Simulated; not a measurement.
# Li3TaS4: what a guessed cell relaxes into

Aim: relax a trial structure of Li3TaS4 and see where it ends.

Method: DFT PBE, scalar-relativistic, plane waves, PAW.

### 1 The structure to begin with

The structure is hexagonal, space group P-6m2 (No. 187). The conventional cell has a = 6.737 Å, b = 6.737 Å, c = 3.301 Å, α = 90.00°, β = 90.00°, γ = 120.00°. Li (site symmetry mm2) has 6 S at 2.55 Å in its first shell of neighbours. Around Ta (site symmetry -6m2) lie 6 S at 2.55 Å. S (site symmetry mm2) has 2 Ta at 2.55 Å and 4 Li at 2.55 Å in its first shell of neighbours. S (site symmetry -6m2) is surrounded by 6 Li at 2.55 Å.

Coordinates:

```
Li Ta S
1.0
     6.73712    0.00000    0.00000
    -3.36856    5.83452    0.00000
     0.00000    0.00000    3.30119
Li Ta S
3 1 4
Direct
  0.83333 0.16667 0.00000
  0.83333 0.66667 0.00000
  0.33333 0.16667 0.00000
  0.33333 0.66667 0.00000
  0.00000 0.50000 0.50000
  0.00000 0.00000 0.50000
  0.50000 0.50000 0.50000
  0.50000 0.00000 0.50000
```

A structure generator made this guess: ordered mixture on the cation sites of tungsten carbide (P-6m2, No. 187). Lengths come from tabulated atomic sizes and are only a guess.

### 2 Probe: one point on a coarse mesh

input.yaml

```yaml
crystal:
  lattice:
    - [6.73712021, 0.0, 0.0]
    - [-3.36856011, 5.83451725, 0.0]
    - [0.0, 0.0, 3.3011889]
  atoms:
    - { symbol: Li, position: [0.83333333, 0.16666667, 0.0] }
    - { symbol: Li, position: [0.83333333, 0.66666667, 0.0] }
    - { symbol: Li, position: [0.33333333, 0.16666667, 0.0] }
    - { symbol: Ta, position: [0.33333333, 0.66666667, 0.0] }
    - { symbol: S, position: [0.0, 0.5, 0.5] }
    - { symbol: S, position: [0.0, 0.0, 0.5] }
    - { symbol: S, position: [0.5, 0.5, 0.5] }
    - { symbol: S, position: [0.5, 0.0, 0.5] }
basis:
  ecutwfc: 420
kpoints:
  mp_grid: { grid: [3, 3, 6] }
hamiltonian:
  xc: pbe
scf:
  occupations: { method: gaussian, width: 0.1 }
  lower_state_search: "off"
output:
  forces: true
  stress: true
  eigenvalues: true
```

The run is started by

```bash
$ dft run input.yaml --threads 1 --pin off --max-ram 2560MiB --backend cpu --events-out ev --progress --plain --runs-dir out
```

Log, shortened:

```text
Warning: RAYON_NUM_THREADS=1 ignored (pool sized by the plan → 1); use --threads N
[...]
Pseudopotentials: kind: paw
Pseudopotential: Li, paw, valence charge 3, recommended cutoff 420 eV (normal), Li.paw
Pseudopotential: Ta, paw, valence charge 13, recommended cutoff 420 eV (normal), Ta.paw
Pseudopotential: S, paw, valence charge 6, recommended cutoff 420 eV (normal), S.paw
Functional definition: PBE
[...]
Crystal: 8 atoms, lattice volume = 129.763 Å³
Basis set: ecut = 420 eV, 2555 PW (Γ), exchange–correlation on 96×96×48 points (8 copies of the dense FFT grid, shifted against one another)
Bands: 31, of which v1, the nominal top of the filled ones, is band 23 counted from 1 (22 counted from 0)
Symmetry: 12 space group operations
[...]
Entropy (-TS):   -0.019986 eV (-2.498 meV/atom)
Fermi energy:    7.448049 eV
[...]
--- Forces (eV/Å), atoms counted from 1 ---
  atom   1  Li     0.51906140    -0.29968024     0.00000000
  atom   2  Li    -0.00000000     0.59936047     0.00000000
  atom   3  Li    -0.51906140    -0.29968024     0.00000000
  atom   4  Ta    -0.00000000    -0.00000000     0.00000000
  atom   5  S      1.31192655     0.75744115     0.00000000
  atom   6  S     -0.00000000    -0.00000000     0.00000000
  atom   7  S     -1.31192655     0.75744115     0.00000000
  atom   8  S      0.00000000    -1.51488230     0.00000000
[...]
--- Stress (GPa, compression-positive) ---
        2.822524       0.000000       0.000000
        0.000000       2.822524       0.000000
        0.000000       0.000000     -10.557427
  P = ⅓ Tr σ = -1.6375 GPa (-16.375 kbar)
--- Band table (eV; the first three rows and the last of 12) ---
[...]
```

It took 9.8 s on 1 thread of AMD EPYC (Zen 3), shared host; peak memory 0.37 GiB.

The probe gives pressure -1.6 GPa, largest force 1.51 eV/Å, gap on this mesh none (metal). A guess like this is first relaxed loosely on the coarse mesh.

### 3 Spin check on a coarse mesh

Changes to input.yaml since step 2:

```diff
@@ -9,3 +9,3 @@
     - { symbol: Li, position: [0.33333333, 0.16666667, 0.0] }
-    - { symbol: Ta, position: [0.33333333, 0.66666667, 0.0] }
+    - { symbol: Ta, position: [0.33333333, 0.66666667, 0.0], spin: 1.0 }
     - { symbol: S, position: [0.0, 0.5, 0.5] }
@@ -27 +27,4 @@
   eigenvalues: true
+  populations: true
+magnetization:
+  spin_polarized: true
```

The run is started by

```bash
$ dft run input.yaml --threads 1 --pin off --max-ram 2560MiB --backend cpu --events-out ev --progress --plain --runs-dir out
```

Log, shortened:

```text
[...]
SCF converged after 17 iterations
Magnetization: 0.1740 μB (23.0870 up, 22.9130 down)
Absolute magnetization: 0.2133 μB (∫|ρ↑−ρ↓|, with the PAW one-centre terms)
Spin contamination: 0.0014 ħ² per cell (⟨S²⟩ above its minimum at these occupations)
[...]
Free energy (F): -14161.832785 eV
[...]
E sigma→0 (E₀):  -14161.823828 eV
Entropy (-TS):   -0.017914 eV (-2.239 meV/atom)
Fermi energy:    7.442705 eV
[...]
  P = ⅓ Tr σ = -1.6239 GPa (-16.239 kbar)
--- Band table (eV; the first three rows and the last of 24) ---
[...]
--- Löwdin populations: 8 sites ---
  site symbol       q [e]    m [muB]
     0     Li      2.3694     0.0034
     1     Li      2.3694     0.0034
     2     Li      2.3694     0.0034
     3     Ta     12.2173     0.1646
     4      S      6.4871    -0.0060
     5      S      6.7934     0.0020
     6      S      6.4871    -0.0060
     7      S      6.4871    -0.0060
  spilling = 0.009123 (of n_electrons = 46.000000)
```

Wall time 45 s (1 thread of AMD EPYC (Zen 3), shared host); peak memory 0.42 GiB.

Per atom:

| atom | moment in the atom's sphere (μB) | Löwdin electrons |
| --- | --- | --- |
| Li1 | 0.00 | 2.37 |
| Li2 | 0.00 | 2.37 |
| Li3 | 0.00 | 2.37 |
| Ta4 | 0.09 | 12.22 |
| S5 | 0.00 | 6.49 |
| S6 | 0.00 | 6.79 |
| S7 | 0.00 | 6.49 |
| S8 | 0.00 | 6.49 |

The Löwdin counts miss 0.42 of the 46 electrons, which the atomic orbitals do not span, so they are no charges.

The same cell is solved with trial moments on Ta. The largest site moment that stays is 0.09 μB and the cell's total 0.17 μB. The workflow keeps spin only above 0.25 μB on a site, so the next run goes without spin.

(Continued in part 2 of 4.)
